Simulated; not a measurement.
# CH8AlNSi: atomisation energy

How much energy holds CH8AlNSi together? Wanted for CH8AlNSi: an atomisation energy. SMILES: C[SiH](N)[AlH2].

Program: the Python package of the program. Level of theory: MP2/cc-pVTZ. These are calculated values, not measurements.

## Step 1: The system

Bond lengths: C1–Si2 1.816 Å, Si2–N3 1.782 Å, Si2–Al4 2.392 Å, C1–H5 1.088 Å, C1–H6 1.167 Å, C1–H7 1.118 Å, Si2–H8 1.426 Å, N3–H9 1.097 Å, N3–H10 1.050 Å, Al4–H11 1.649 Å, Al4–H12 1.556 Å. Angles (14 of 18 angles, heavy atoms first): C1–Si2–N3 109.1°, C1–Si2–Al4 108.1°, N3–Si2–Al4 109.2°, C1–Si2–H8 111.1°, N3–Si2–H8 108.1°, Al4–Si2–H8 111.2°, Si2–C1–H5 113.5°, Si2–C1–H6 110.8°, Si2–C1–H7 111.7°, Si2–N3–H9 104.0°, Si2–N3–H10 105.9°, Si2–Al4–H11 116.7°, Si2–Al4–H12 121.8°, H5–C1–H6 106.0°.

The script holds or builds the structure itself.

## Step 2: Script

tae.py

```python
"""Energy to split CH8AlNSi into its atoms."""

from collections import Counter

import dft as az

BASIS_SET = "cc-pVTZ"
LEVEL = "MP2"


def energy_of(molecule, charge=0, unpaired=0):
    calc = (
        molecule.calculation()
        .basis(gaussian=BASIS_SET)
        .correlation(LEVEL)
    )
    if charge:
        calc = calc.charge(charge)
    if unpaired:
        calc = calc.spin("collinear", total=unpaired)
    report = calc.run(threads=1).report
    if report["published_state_doubts"]:
        print("  doubts:", report["published_state_doubts"])
    return report["free_energy_ev"]

mol = (
    az.Crystal.molecule()
    .atom("C", [-0.8673, 1.43, 0.0265])
    .atom("Si", [-0.4334, -0.294, -0.3451])
    .atom("N", [0.6129, -0.3337, -1.7874])
    .atom("Al", [0.7691, -1.1775, 1.5244])
    .atom("H", [-0.0034, 2.0669, 0.2042])
    .atom("H", [-1.4454, 1.9137, -0.8648])
    .atom("H", [-1.5587, 1.5037, 0.9026])
    .atom("H", [-1.5989, -1.0674, -0.6221])
    .atom("H", [1.516, 0.2056, -1.4748])
    .atom("H", [0.9272, -1.331, -1.887])
    .atom("H", [0.094, -2.4691, 2.2968])
    .atom("H", [2.0649, -0.5023, 2.0606])
)

# unpaired electrons of the ground-state atoms
unpaired = {"C": 2, "Si": 2, "N": 3, "Al": 1, "H": 1}
counts = Counter(site.symbol for site in mol.cartesian_sites)
atom_energy = {s: energy_of(az.Crystal.molecule().atom(s, (0, 0, 0)), 0, unpaired[s]) for s in counts}
whole = energy_of(mol, 0, 0)
for s, e in atom_energy.items():
    print(f"{s:2s} x{counts[s]}  {e:14.5f} eV")
print(f"CH8AlNSi: {whole:.5f} eV")
split = sum(counts[s] * e for s, e in atom_energy.items()) - whole
print(f"atomisation energy (no zero-point term): {23.060548 * split:.1f} kcal/mol, {split / sum(counts.values()):.3f} eV an atom")
```

## Step 3: What the engine is handed

The package turns the script's settings into the engine's input (first run):

```yaml
crystal:
  periodic: [false, false, false]
  atoms:
    - { symbol: C, position_ang: [0.0, 0.0, 0.0] }
basis:
  gaussian:
    orbitals: cc-pVTZ
magnetization:
  spin_polarized: true
  initial_magnetization: 2.0
correlation:
  method: mp2
```

## Step 4: The run

On the command line:

```
$ python tae.py
```

The log of the run:

```text
C  x1     -1027.46078 eV
Si x1     -7861.70972 eV
N  x1     -1482.92847 eV
Al x1     -6582.83969 eV
H  x8       -13.60052 eV
CH8AlNSi: -17101.81387 eV
atomisation energy (no zero-point term): 877.9 kcal/mol, 3.173 eV an atom
```

Run time: 12 s. Hardware: 1 thread of Arm Neoverse V1, shared host; peak memory 0.58 GiB.

## Step 5: What changed from run to run

The engine's inputs for some of the other runs:

Run 2, against run 1:

```diff
@@ -4 +4 @@
-    - { symbol: C, position_ang: [0.0, 0.0, 0.0] }
+    - { symbol: Si, position_ang: [0.0, 0.0, 0.0] }
```

Run 4, against run 1:

```diff
@@ -4 +4 @@
-    - { symbol: C, position_ang: [0.0, 0.0, 0.0] }
+    - { symbol: Al, position_ang: [0.0, 0.0, 0.0] }
@@ -10 +10 @@
-  initial_magnetization: 2.0
+  initial_magnetization: 1.0
```

Run 5, against run 1:

```diff
@@ -4 +4 @@
-    - { symbol: C, position_ang: [0.0, 0.0, 0.0] }
+    - { symbol: H, position_ang: [0.0, 0.0, 0.0] }
@@ -10 +10 @@
-  initial_magnetization: 2.0
+  initial_magnetization: 1.0
```

## Step 6: What each run gave

From the records of these 6 runs:

```tsv
run	system	unpaired or total moment	energy (eV)	<S²>	iterations in all	CPU time (s)
1	C	2	-1027.4608	2.01	31	0.08
2	Si	2	-7861.7097	2.01	39	0.16
3	N	3	-1482.9285	3.76	11	0.05
4	Al	1	-6582.8397	0.77	40	0.16
5	H	1	-13.6005	0.75	10	0.02
6	CH8AlNSi	not set	-17101.8139	0.00	16	12
```

Totals carry meaning only in balanced differences at one level of theory.

## Step 7: Results

| quantity | value |
| --- | --- |
| atomisation energy, no zero point | 877.9 kcal/mol |
| runs compared | 6 |

In words: Zero-point motion and spin-orbit terms of the atoms are left out, and both would lower it. 877.9 kcal/mol from the electronic energies, without the zero-point term. Caveats:
- The geometry is a force-field or estimated start, not a minimum of this method, and the basis set is short of its limit. All parts are taken at fixed geometry, without zero-point energy.
- For Al to Cl the sets with a tight d function, cc-pV(X+d)Z, are usual.
